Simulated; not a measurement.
**GeO (SMILES [O]=[Ge]): r2SCAN0/cc-pVTZ**

What is the electronic atomisation energy of GeO at r2SCAN0/cc-pVTZ? 

The calculation is run with an electronic-structure code.

34 further runs of the same task are left out: 34 set aside as unsound or not needed.

**1. The molecule**

The species is GeO (2 atoms), meant as a singlet with charge 0. SMILES: `[O]=[Ge]`. The shape is that of a PBE0-D4/def2-TZVP optimisation.

Bond lengths: O1–Ge2 1.623 Å.

**2. The energy at r2SCAN0/cc-pVTZ**

input.yaml reads:

```yaml
crystal:
  periodic: [false, false, false]
  atoms:
    - {symbol: O, position_ang: [-0.000000, -0.000000, -0.023040]}
    - {symbol: Ge, position_ang: [0.000000, 0.000000, 1.599530]}
basis:
  gaussian:
    orbitals: cc-pVTZ
hamiltonian:
  xc: {name: r2SCAN0}
accuracy: high
output:
  orbitals: {seedname: orbitals}
```

Launch:

```sh
$ dft run input.yaml --threads 1 --pin off --max-ram 3480MiB --events-out events.jsonl --progress --plain --runs-dir runs
```

Output:

```text
Warning: RAYON_NUM_THREADS=1 ignored (pool sized by the plan → 1); use --threads N
Functional definition: r2SCAN0
  name "r2SCAN0"
  parameter a = 0.25
  parameter k0 = 0.174
  parameter k1 = 0.065
  parameter a1 = 4.9479
  exchange = (1 - a)*r2scan_x(k0 = k0, k1 = k1, a1 = a1) + a*exact_x
  correlation = r2scan_c
981 factors; integrals over basis functions are off by at most 4.4e-9 eV
mean field evaluation 1: about -58555.7992 eV, gradient 6.7e1 eV
mean field evaluation 2: about -58446.4964 eV, gradient 1.9e2 eV
mean field evaluation 4: about -58564.5678 eV, gradient 3.0e0 eV
mean field evaluation 8: about -58564.6292 eV, gradient 8.0e-1 eV
mean field evaluation 16: about -58564.6307 eV, gradient 1.2e-5 eV
mean field -58564.63071370 eV, -2152.2104821961 hartree, gradient 1.4e-8 eV, S^2 0.000000; 0 other end points of the search recorded, 0 dependent functions left out
reference -58564.63071414 eV, -2152.2104822121 hartree; 20, 20 occupied and 53, 53 virtual orbitals, 981 factors
Total energy: -58564.63071414 eV, -2152.2104822121 hartree
```

Run time: 6 s. Hardware: 1 thread of Arm Neoverse V2, shared host; peak memory 0.17 GiB.

**3. The Ge atom, same level**

run.yaml reads:

```yaml
crystal:
  periodic: [false, false, false]
  atoms:
    - {symbol: Ge, position_ang: [0.000000, 0.000000, 0.000000]}
basis:
  gaussian:
    orbitals: cc-pVTZ
magnetization:
  spin_polarized: true
  initial_magnetization: 2
accuracy: high
hamiltonian:
  xc: {name: r2SCAN0}
```

Run the same way, it converges to -2076.92709 Eh (log not shown).

**4. The O atom, same level**

run.yaml reads:

```yaml
crystal:
  periodic: [false, false, false]
  atoms:
    - {symbol: O, position_ang: [0.000000, 0.000000, 0.000000]}
basis:
  gaussian:
    orbitals: cc-pVTZ
magnetization:
  spin_polarized: true
  initial_magnetization: 2
hamiltonian:
  xc: {name: r2SCAN0}
accuracy: high
```

Run the same way, it converges to -75.05246 Eh (log not shown).

**5. Summary of results**

At r2SCAN0/cc-pVTZ:

| quantity | value |
| --- | --- |
| molecule: total energy | -2152.21048 Eh |
| molecule: HOMO energy | -8.71 eV |
| molecule: LUMO energy | -1.95 eV |
| molecule: HOMO–LUMO gap | 6.76 eV |
| Ge atom: total energy | -2076.92709 Eh |
| Ge atom: ⟨S²⟩ | 2.006 |
| O atom: total energy | -75.05246 Eh |
| O atom: ⟨S²⟩ | 2.005 |
| electronic atomisation energy | 6.284 eV |

What this shows: Taking the molecule apart into free atoms costs 6.28 eV (145 kcal/mol), before zero-point energy and without spin-orbit coupling.
